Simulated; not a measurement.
# Alloy of Ge and Sn (12 of 64 Ge sites exchanged), 64 atoms

How does this alloy cell relax, and what gap do PBEsol give?

All numbers are computed with an electronic-structure code (PAW, plane waves).

### 1 Starting point

64 atoms (52 Ge, 12 Sn); a = 11.679 Å, b = 11.679 Å, c = 11.679 Å, α = 90.00°, β = 90.00°, γ = 90.00°. All atoms were shaken off their sites by about 0.02 Å along each axis.

The runs, in order: (2) PBEsol cell relaxation at the single k point (½, ½, ½), on 1 × data-centre GPU with 4 threads.

### 2 PBEsol relaxation of the cell and the positions

in.yaml

```yaml
crystal:
  lattice:
    - [11.679470, 0.000000, 0.000000]
    - [0.000000, 11.679470, 0.000000]
    - [0.000000, 0.000000, 11.679470]
  atoms:
    - { symbol: Ge, position: [0.998380, 0.999192, 0.000490] }
    - { symbol: Ge, position: [0.000293, 0.998112, 0.502001] }
    - { symbol: Ge, position: [0.999169, 0.499969, 0.500956] }
    - { symbol: Ge, position: [0.501155, 0.000454, 0.002688] }
    - { symbol: Ge, position: [0.499335, 0.999439, 0.501102] }
    - { symbol: Ge, position: [0.499431, 0.501373, 0.999350] }
    - { symbol: Ge, position: [0.124597, 0.125179, 0.126050] }
    - { symbol: Ge, position: [0.124547, 0.124518, 0.622149] }
    - { symbol: Ge, position: [0.123840, 0.622321, 0.123999] }
    - { symbol: Ge, position: [0.123667, 0.624104, 0.626737] }
    - { symbol: Ge, position: [0.624315, 0.126479, 0.126015] }
    - { symbol: Ge, position: [0.621837, 0.126818, 0.627395] }
    - { symbol: Ge, position: [0.625044, 0.623368, 0.124693] }
    - { symbol: Ge, position: [0.248246, 0.249220, 0.998084] }
    - { symbol: Ge, position: [0.248658, 0.249996, 0.500023] }
    - { symbol: Ge, position: [0.251022, 0.748180, 0.502884] }
    - { symbol: Ge, position: [0.753529, 0.252123, 0.002579] }
    - { symbol: Ge, position: [0.751862, 0.248652, 0.498604] }
    - { symbol: Ge, position: [0.746616, 0.746495, 0.000591] }
    - { symbol: Ge, position: [0.751171, 0.748464, 0.498789] }
    - { symbol: Ge, position: [0.375666, 0.373431, 0.126111] }
    - { symbol: Ge, position: [0.374766, 0.373719, 0.625091] }
    - { symbol: Ge, position: [0.375402, 0.872716, 0.124021] }
    - { symbol: Ge, position: [0.875056, 0.376642, 0.126815] }
    - { symbol: Ge, position: [0.877384, 0.374155, 0.625465] }
    - { symbol: Ge, position: [0.872278, 0.876042, 0.126969] }
    - { symbol: Ge, position: [0.876067, 0.874802, 0.626260] }
    - { symbol: Ge, position: [0.251024, 0.002484, 0.750225] }
    - { symbol: Ge, position: [0.250635, 0.501313, 0.251630] }
    - { symbol: Ge, position: [0.250647, 0.500028, 0.748766] }
    - { symbol: Ge, position: [0.749938, 0.999818, 0.750599] }
    - { symbol: Ge, position: [0.374427, 0.125840, 0.375797] }
    - { symbol: Ge, position: [0.375484, 0.123964, 0.873118] }
    - { symbol: Ge, position: [0.374224, 0.622034, 0.374216] }
    - { symbol: Ge, position: [0.373674, 0.627082, 0.875090] }
    - { symbol: Ge, position: [0.873726, 0.128406, 0.373664] }
    - { symbol: Ge, position: [0.875241, 0.124381, 0.874051] }
    - { symbol: Ge, position: [0.875956, 0.627977, 0.373697] }
    - { symbol: Ge, position: [0.873286, 0.622730, 0.875358] }
    - { symbol: Ge, position: [0.997899, 0.247903, 0.251244] }
    - { symbol: Ge, position: [0.997733, 0.252084, 0.746171] }
    - { symbol: Ge, position: [0.999468, 0.753504, 0.751091] }
    - { symbol: Ge, position: [0.498225, 0.251298, 0.248108] }
    - { symbol: Ge, position: [0.500905, 0.250592, 0.749829] }
    - { symbol: Ge, position: [0.500548, 0.748883, 0.251212] }
    - { symbol: Ge, position: [0.126676, 0.377443, 0.374195] }
    - { symbol: Ge, position: [0.126548, 0.375772, 0.872259] }
    - { symbol: Ge, position: [0.125806, 0.875442, 0.377213] }
    - { symbol: Ge, position: [0.125971, 0.872719, 0.874761] }
    - { symbol: Ge, position: [0.627408, 0.372031, 0.373399] }
    - { symbol: Ge, position: [0.624358, 0.374950, 0.874270] }
    - { symbol: Ge, position: [0.623413, 0.875870, 0.877159] }
    - { symbol: Sn, position: [0.002602, 0.504221, 0.000023] }
    - { symbol: Sn, position: [0.501066, 0.501678, 0.497773] }
    - { symbol: Sn, position: [0.625525, 0.625951, 0.620615] }
    - { symbol: Sn, position: [0.252205, 0.750870, 0.001435] }
    - { symbol: Sn, position: [0.376467, 0.875058, 0.626740] }
    - { symbol: Sn, position: [0.251229, 0.999613, 0.249768] }
    - { symbol: Sn, position: [0.746728, 0.002614, 0.252994] }
    - { symbol: Sn, position: [0.748331, 0.498753, 0.248957] }
    - { symbol: Sn, position: [0.750082, 0.500047, 0.752141] }
    - { symbol: Sn, position: [0.998022, 0.753434, 0.250361] }
    - { symbol: Sn, position: [0.498953, 0.753408, 0.749707] }
    - { symbol: Sn, position: [0.624184, 0.878965, 0.374745] }
kpoints:
  mp_grid: { grid: [1, 1, 1], shift: [0.5, 0.5, 0.5] }
hamiltonian:
  xc: pbesol
scf:
  occupations: { method: fermi_dirac, width: 0.01 }
relax:
  f_tol: 0.03
  max_steps: 80
  escape_saddle: false
  adjacent_minimum: "off"
  cell: { fix: [shape] }
output:
  forces: true
  eigenvalues: true
  populations: true
```

The program printed:

```text
Pseudopotentials: kind: paw
Functional definition: PBEsol
  exchange = pbesol_x
  correlation = pbesol_c
Crystal: 64 atoms, lattice volume = 1593.197 Å³
Basis set: ecut = 420 eV, 31103 PW (Γ), exchange–correlation on 160×160×160 points (8 copies of the dense FFT grid, shifted against one another)
Bands: 538, of which v1, the nominal top of the filled ones, is band 448 counted from 1 (447 counted from 0)
Symmetry: 1 space group operations
Space group: P1 (ITA 1), of the structure as read, at distance tolerance 1.2e-4 Å
k-points: 1
Non-local potential: Ge, projectors of the file, l = 0: 2, l = 1: 2, l = 2: 3, l = 3: 1
Non-local potential: Sn, projectors of the file, l = 0: 2, l = 1: 2, l = 2: 2, l = 3: 2
PAW form: soft (Blöchl's): semilocal exchange-correlation on the pseudo side does not see the compensation charge
PAW frozen core: Ge, regenerated for the run's functional, and the local potential with it (the file was generated under x = pbe(κ = 0.804, μ = 0.2195149727645171), c = pbe(β = 0.06672455060314922))
PAW frozen core: Sn, regenerated for the run's functional, and the local potential with it (the file was generated under x = pbe(κ = 0.804, μ = 0.2195149727645171), c = pbe(β = 0.06672455060314922))
PAW one-centre angular grid: Ge, 590 points (default); XC on 64 Gauss nodes
PAW one-centre angular grid: Sn, 590 points (default); XC on 64 Gauss nodes
Initial density: superposition of atomic densities (neutral atoms: chi_scale 0, normalization atom), corrected by the library's trained network
Initial wavefunctions: pseudopotential atomic-orbital guess
Functional: x = pbesol(κ = 0.804, μ = 0.12345679012345678), c = pbesol(β = 0.046)
SCF iter   1: F=—  HF=-292565.105376 eV  |F-HF|=—  |Δ(HF+E_count)|=         —  Δρ=1.73e-3  dr2=7.56e-2  ethr=1.77e-3  ⟨swp⟩=6.0  Hψ=2000  notcnv=0
preconditioner: auto → Resta (q_TF=auto, 2.479 Å⁻¹)  ε∞=2.6  [insulator: Δε(μ)=0.905 eV  Ē_g=21.744 eV  σ=0.010 eV  W_gap=1.00  n_scr=436 (ndim 8)  ℏωp=27.8 eV  f_vac=0.081  D(μ)=0.00/eV (n_scr^D=0)  ε∞_Penn≈2.6]
SCF iter   2: F=—  HF=-292565.042975 eV  |F-HF|=—  |Δ(HF+E_count)|=   6.24e-2  Δρ=6.75e-4  dr2=7.20e-3  ethr=8.44e-6  ⟨swp⟩=3.0  Hψ=823  notcnv=0  defer=82
SCF iter   3: F=—  HF=-292565.043644 eV  |F-HF|=—  |Δ(HF+E_count)|=   6.69e-4  Δρ=2.99e-4  dr2=2.77e-3  ethr=8.04e-7  ⟨swp⟩=2.0  Hψ=912  notcnv=0  defer=82
SCF iter   4: F=—  HF=-292565.045419 eV  |F-HF|=—  |Δ(HF+E_count)|=   1.77e-3  Δρ=1.49e-4  dr2=3.73e-4  ethr=3.09e-7  ⟨swp⟩=2.0  Hψ=885  notcnv=0  defer=82
SCF iter   5: F=—  HF=-292565.040710 eV  |F-HF|=—  |Δ(HF+E_count)|=   4.71e-3  Δρ=5.32e-5  dr2=2.83e-4  ethr=4.17e-8  ⟨swp⟩=2.0  Hψ=903  notcnv=0  defer=82
SCF iter   6: F=—  HF=-292565.040656 eV  |F-HF|=—  |Δ(HF+E_count)|=   5.33e-5  Δρ=1.98e-5  dr2=6.76e-6  ethr=3.16e-8  ⟨swp⟩=3.0  Hψ=903  notcnv=0  defer=82
SCF iter   7: F=—  HF=-292565.044247 eV  |F-HF|=—  |Δ(HF+E_count)|=   3.59e-3  Δρ=8.30e-6  dr2=1.62e-6  ethr=7.54e-10  ⟨swp⟩=2.0  Hψ=904  notcnv=0  defer=82
SCF iter   8: F=—  HF=-292565.044246 eV  |F-HF|=—  |Δ(HF+E_count)|=   3.29e-7  Δρ=3.08e-6  dr2=3.47e-7  ethr=1.81e-10  ⟨swp⟩=2.0  Hψ=904  notcnv=0  defer=82
SCF iter   9: F=—  HF=-292565.044246 eV  |F-HF|=—  |Δ(HF+E_count)|=   1.79e-7  Δρ=1.17e-6  dr2=1.37e-7  ethr=1.12e-11  ⟨swp⟩=12.0  Hψ=2863  notcnv=0
SCF iter  10: F=-292565.044246 eV  HF=-292565.044246 eV  |F-HF|=2.85e-9  |Δ(HF+E_count)|=   2.83e-8  Δρ=4.58e-7  dr2=1.02e-8  ethr=1.12e-11  ⟨swp⟩=3.0  Hψ=1436  notcnv=0
SCF 1 converged in 10 iterations: F = -292565.044246 eV  dr2 = 1.02e-8
relax step   1: F+E_penalty+E_count = -292565.04424638 eV  Δ(F+E_penalty+E_count) = +0.000e0 eV  max|allowed force component| = 2.177e0 eV/Å  Δτ_max = 0.0000 Å  P = +1.181 GPa  Ω = 1593.197 Å³  fix = [alpha, beta, gamma, b/a, c/a]  reactions: b/a -0.020, c/a +0.008 GPa; alpha +0.131, beta -0.273, gamma -0.163 GPa/rad  (10 SCF iters, dr2 threshold 1.00e-7 eV, accepted)
[... 14 lines left out ...]
relax step   2: F+E_penalty+E_count = -292568.67702894 eV  Δ(F+E_penalty+E_count) = -3.633e0 eV  max|allowed force component| = 4.118e-1 eV/Å  Δτ_max = 0.1948 Å  P = -0.649 GPa  Ω = 1615.427 Å³  energy of the carried Pulay correction = -3.815e-3 eV  fix = [alpha, beta, gamma, b/a, c/a]  reactions: b/a +0.003, c/a +0.000 GPa; alpha -0.044, beta +0.063, gamma -0.012 GPa/rad  (8 SCF iters, dr2 thresh [...]
[... 3 lines left out ...]
relax step   3: F+E_penalty+E_count = -292568.83110880 eV  Δ(F+E_penalty+E_count) = -1.541e-1 eV  max|allowed force component| = 1.505e-1 eV/Å  Δτ_max = 0.0915 Å  P = +1.082 GPa  Ω = 1568.623 Å³  energy of the carried Pulay correction = +4.280e-3 eV  fix = [alpha, beta, gamma, b/a, c/a]  reactions: b/a -0.017, c/a +0.015 GPa; alpha -0.000, beta -0.027, gamma -0.021 GPa/rad  (8 SCF iters, dr2 thres [...]
[... 11 lines left out ...]
relax step   4: F+E_penalty+E_count = -292568.95555465 eV  Δ(F+E_penalty+E_count) = -1.244e-1 eV  max|allowed force component| = 1.619e-2 eV/Å  Δτ_max = 0.0298 Å  P = +0.007 GPa  Ω = 1595.753 Å³  energy of the carried Pulay correction = -4.414e-4 eV  fix = [alpha, beta, gamma, b/a, c/a]  reactions: b/a -0.009, c/a +0.011 GPa; alpha -0.011, beta -0.024, gamma -0.011 GPa/rad  (6 SCF iters, dr2 thres [...]
[... 12 lines left out ...]
relax step   5: F+E_penalty+E_count = -292568.95554285 eV  Δ(F+E_penalty+E_count) = +1.180e-5 eV  max|allowed force component| = 1.628e-2 eV/Å  Δτ_max = 0.0000 Å  P = +0.006 GPa  Ω = 1595.753 Å³  fix = [alpha, beta, gamma, b/a, c/a]  reactions: b/a -0.009, c/a +0.011 GPa; alpha -0.011, beta -0.024, gamma -0.011 GPa/rad  stress off target by 6.19e-3 GPa on what of the cell is left free  SCF on the [...]
SCF converged after 8 iterations
Free energy (F): -292568.955543 eV
Harris-Foulkes:  -292568.955543 eV  (|F-HF|=1.75e-10)
Internal energy: -292568.955543 eV  (E = F + TS)
E sigma→0 (E₀):  -292568.955543 eV
Fermi energy:    8.062451 eV
--- Per-component energies (eV) ---
  E_band       = -9419.996195
  E_kinetic    = 8060.547209
  E_local      = -144374.232535  (includes V_loc(G=0)·N_el)
  E_nonlocal   = 21496.818306
  E_hartree    = 65268.284608
  E_xc         = -8432.773656
  E_vxc        = -4511.393665  (∫ρ·V_xc dr)
  E_paw        = -151742.571761  (= ΣΔE_a)
  E_vpaw       = -20628.321072  (= ΣTr[D̂ρ^β])
  E_aug_tail   = 0.016235  (compensation charges beyond the density's cutoff)
  E_ewald      = -82896.194709
  E_core_change = 51.150761  (= ΣΔE_core)
  E_smearing   = -0.000000  (= −TS)
  E_closure    = -0.000000  (closes the sum)
  Σ components = -292568.955543   (vs F -292568.955543, Δ=0.00e0)
--- Forces (eV/Å), atoms counted from 1 ---
  atom   1  Ge    -0.00342979     0.00633249    -0.00841069
  atom   2  Ge    -0.00146486     0.00182194     0.00651293
  atom   3  Ge     0.00596902     0.00039945     0.00396225
  atom   4  Ge     0.00199471     0.00700128    -0.00485999
  atom   5  Ge    -0.00479991    -0.00592772    -0.00259649
  atom   6  Ge    -0.00027979    -0.00982170     0.00144595
  atom   7  Ge     0.00608947    -0.01070256     0.00818407
  atom   8  Ge     0.00423004     0.00217771     0.00076928
  atom   9  Ge     0.00073709     0.00369753    -0.01095832
  atom  10  Ge    -0.00295215    -0.00305375    -0.00502432
  atom  11  Ge     0.00446754    -0.00608330     0.00931036
  atom  12  Ge    -0.00154094     0.00610596    -0.00670324
  atom  13  Ge     0.00867736    -0.00056746    -0.00227056
  atom  14  Ge     0.00114038     0.00332856    -0.00657963
  atom  15  Ge    -0.00058670     0.00356364    -0.00103013
  atom  16  Ge     0.00354080     0.00748369     0.00326316
  atom  17  Ge    -0.00374966    -0.00509417     0.00444392
  atom  18  Ge     0.00547183     0.00119621    -0.00371152
  atom  19  Ge     0.00082439     0.00662830    -0.00156480
  atom  20  Ge     0.00130555     0.00185535    -0.00379676
  atom  21  Ge     0.00013486     0.00564900    -0.00082621
  atom  22  Ge     0.00561849     0.00115347    -0.00327597
  atom  23  Ge    -0.01113895    -0.00410638     0.00186346
  atom  24  Ge    -0.00167708     0.01222214    -0.00232391
  atom  25  Ge    -0.01191191     0.00500293     0.00138042
  atom  26  Ge     0.00338802    -0.00130240     0.00993178
  atom  27  Ge     0.00663787    -0.00590993     0.00214270
  atom  28  Ge     0.00947250    -0.00119637    -0.00107148
  atom  29  Ge    -0.00008361    -0.01099753    -0.00484224
  atom  30  Ge     0.00037510    -0.00338978    -0.00526628
  atom  31  Ge     0.00304768    -0.00264186     0.00405175
  atom  32  Ge    -0.00025320    -0.00178085    -0.00021986
  atom  33  Ge    -0.00915424     0.00113136    -0.00809236
  atom  34  Ge     0.00325269     0.00215317     0.00411629
  atom  35  Ge    -0.00389815     0.00910177     0.01138522
  atom  36  Ge    -0.00887197    -0.00553584    -0.00799679
  atom  37  Ge    -0.00160176    -0.00527676     0.00494969
  atom  38  Ge     0.00119827     0.00103341    -0.00506286
  atom  39  Ge     0.00081553    -0.01587228     0.00598826
  atom  40  Ge     0.00017734     0.00609625    -0.00337612
  atom  41  Ge     0.00522758    -0.00514421     0.00176600
  atom  42  Ge    -0.00265532     0.00820690    -0.00456242
  atom  43  Ge    -0.00080548    -0.00215584    -0.00539405
  atom  44  Ge    -0.00549428    -0.00502228     0.01102212
  atom  45  Ge    -0.00081432    -0.00000662     0.00238379
  atom  46  Ge    -0.00156458    -0.00242612     0.00150809
  atom  47  Ge    -0.00147292     0.00686379     0.00845927
  atom  48  Ge    -0.00583971    -0.00072967    -0.01337753
  atom  49  Ge    -0.00445861    -0.00769779     0.00563420
  atom  50  Ge    -0.00056423     0.00619080     0.00480120
  atom  51  Ge     0.00282277     0.01060990    -0.01341872
  atom  52  Ge    -0.00683356    -0.00593622    -0.00357894
  atom  53  Sn    -0.00629959     0.00378955     0.00462678
  atom  54  Sn     0.00577784     0.00474166    -0.00207492
  atom  55  Sn     0.00265612    -0.00811526     0.00184260
  atom  56  Sn     0.00215550    -0.00244967    -0.00048088
  atom  57  Sn     0.00841643    -0.00420210     0.00578226
  atom  58  Sn    -0.00445654    -0.00588544    -0.00260606
  atom  59  Sn    -0.00124261    -0.01044744     0.00910172
  atom  60  Sn    -0.00271373    -0.00491049     0.00277456
  atom  61  Sn     0.00732744     0.01628255    -0.00022222
  atom  62  Sn     0.00088487    -0.00226260     0.00479705
  atom  63  Sn    -0.01095656     0.00432139     0.00441956
  atom  64  Sn     0.00973156     0.01050895    -0.00704263
  max |Σ_I F_I| component: 1.79e-6 eV/Å
--- Stress (GPa, compression-positive) ---
        0.004218       0.010599       0.023954
        0.010599      -0.003169       0.010752
        0.023954       0.010752       0.017525
  P = ⅓ Tr σ = 0.0062 GPa (0.062 kbar)
--- Band table (eV) ---
  k-point 0: bands = [... 436 lower levels ..., "7.2618", "7.3135", "7.3280", "7.3407", "7.3817", "7.4464", "7.4676", "7.5558", "7.5787", "7.6343", "7.7371", "7.8031", "8.3218", "8.4030", "8.4615", "8.5308", "8.6052", "8.6537", "8.8194", "8.8666", "9.1719", "9.2509", "9.2755", "9.2790", ... 78 higher levels ...]
--- Relaxed structure (4 steps of the walk, 4 accepted, 1 SCFs on fresh bases) ---
  F+E_penalty+E_count = -292568.95554285 eV   max|allowed force component| = 1.628e-2 eV/Å   (the final SCF, on the basis selected at the relaxed cell)
  cell:  # Å, volume = 1595.7530 Å³
    - [11.685713098684964, 7.10596094433644e-144, 1.4155952605600207e-143]
    - [7.10596094433644e-144, 11.685713098684964, -2.5075355350884035e-145]
    - [1.4155952605600207e-143, -2.5075355350884035e-145, 11.685713098684964]
  atoms:
    - { symbol: Ge, position: [0.9972435941565709, 1.0041892752267685, -0.007040876629387538] }
    - { symbol: Ge, position: [0.0022575499117876196, 1.0035523827585695, 0.506744133418252] }
[... 62 atoms left out ...]
--- Löwdin populations: 64 sites ---
  site symbol       q [e]
     0     Ge     13.9602
     1     Ge     13.9737
     2     Ge     13.9649
     3     Ge     13.9693
     4     Ge     14.1165
     5     Ge     13.9607
     6     Ge     14.0520
     7     Ge     13.9829
     8     Ge     14.2168
     9     Ge     13.9756
    10     Ge     14.0587
    11     Ge     13.9716
    12     Ge     14.0507
    13     Ge     13.9652
    14     Ge     13.9721
    15     Ge     14.0371
    16     Ge     13.9648
    17     Ge     13.9594
    18     Ge     13.9532
    19     Ge     14.1205
    20     Ge     13.9859
    21     Ge     14.0528
    22     Ge     14.1281
    23     Ge     14.1329
    24     Ge     14.0574
    25     Ge     14.1325
    26     Ge     13.9717
    27     Ge     14.0593
    28     Ge     13.9738
    29     Ge     13.9715
    30     Ge     13.9809
    31     Ge     14.0483
    32     Ge     13.9754
    33     Ge     14.0424
    34     Ge     14.1248
    35     Ge     14.0484
    36     Ge     13.9798
    37     Ge     14.1209
    38     Ge     14.1280
    39     Ge     13.9606
    40     Ge     13.9756
    41     Ge     13.9640
    42     Ge     13.9697
    43     Ge     13.9661
    44     Ge     14.0336
    45     Ge     13.9845
    46     Ge     14.0570
    47     Ge     14.1290
    48     Ge     14.0523
    49     Ge     14.1310
    50     Ge     14.0556
    51     Ge     14.0496
    52     Sn     13.7058
    53     Sn     13.7875
    54     Sn     13.9406
    55     Sn     13.6997
    56     Sn     13.7862
    57     Sn     13.7167
    58     Sn     13.7958
    59     Sn     13.7133
    60     Sn     13.7968
    61     Sn     13.7011
    62     Sn     13.8694
    63     Sn     13.7865
  spilling = 0.001374 (of n_electrons = 896.000000)
```

It took 24 s on 1 × data-centre GPU with 4 threads, shared host; peak host memory 1.6 GiB.

Step by step (solves on a freshly chosen basis count as rows, and their energies jump a little):

```tsv
accepted step	energy change (eV)	largest force component (eV/Å)	SCF cycles	pressure (GPa)
1	0.000	2.177	10	1.18
2	-3.633	0.412	8	-0.65
3	-3.787	0.150	8	1.08
4	-3.911	0.016	6	0.01
5	-3.911	0.016	8	0.01
```

Largest shifts, less the median shift:

```tsv
atom	shift (Å)	dx	dy	dz
Ge35	0.236	-0.017	-0.235	0.001
Ge26	0.200	0.061	0.005	-0.190
Ge20	0.200	0.182	0.080	0.022
Sn59	0.198	0.106	0.085	-0.144
Sn54	0.196	-0.133	-0.119	-0.081
Ge39	0.192	0.046	0.186	-0.001
Ge34	0.188	-0.127	0.047	-0.131
Sn57	0.181	-0.142	0.096	-0.059
```

|  | before | after | change |
| --- | --- | --- | --- |
| a (Å) | 11.679 | 11.686 | +0.05 % |
| b (Å) | 11.679 | 11.686 | +0.05 % |
| c (Å) | 11.679 | 11.686 | +0.05 % |
| volume (Å³/atom) | 24.894 | 24.934 | +0.16 % |

Bond lengths by pair after relaxation (within a distance cut, which drops stretched bonds):

```tsv
pair	count	mean (Å)	spread (Å)	least	most
Ge–Ge	85	2.483	0.024	2.423	2.543
Ge–Sn	38	2.618	0.018	2.568	2.654
Sn–Sn	5	2.733	0.015	2.711	2.747
```

Top filled level 7.803 eV, lowest empty level 8.322 eV: 0.52 eV apart at the single k point (½, ½, ½).

### 3 Summary of results

| level | time | top filled to lowest empty (eV) |
| --- | --- | --- |
| PBEsol, relaxation | 24 s (GPU) | 0.52 |

| quantity | value |
| --- | --- |
| relaxation | 5 recorded steps, 3.91 eV gained |
| largest shift | 0.24 Å (Ge35) |
| relaxed cell | a = 11.686 Å, b = 11.686 Å, c = 11.686 Å, α = 90.00°, β = 90.00°, γ = 90.00° |
| mean bonds | Ge–Ge 2.483, Ge–Sn 2.618, Sn–Sn 2.733 Å |

**In words.** The relaxation lowers the energy by 3.91 eV; the largest shift is 0.24 Å (Ge35), while the volume changes by +0.2 %. The mean lengths of the listed bonds run from Ge–Ge 2.48 Å to Sn–Sn 2.73 Å. Spin–orbit coupling is left out, which matters for the band edges of the heavier elements here. With one k point the spacing samples only the states that fold onto it, so it can exceed the gap over the zone.
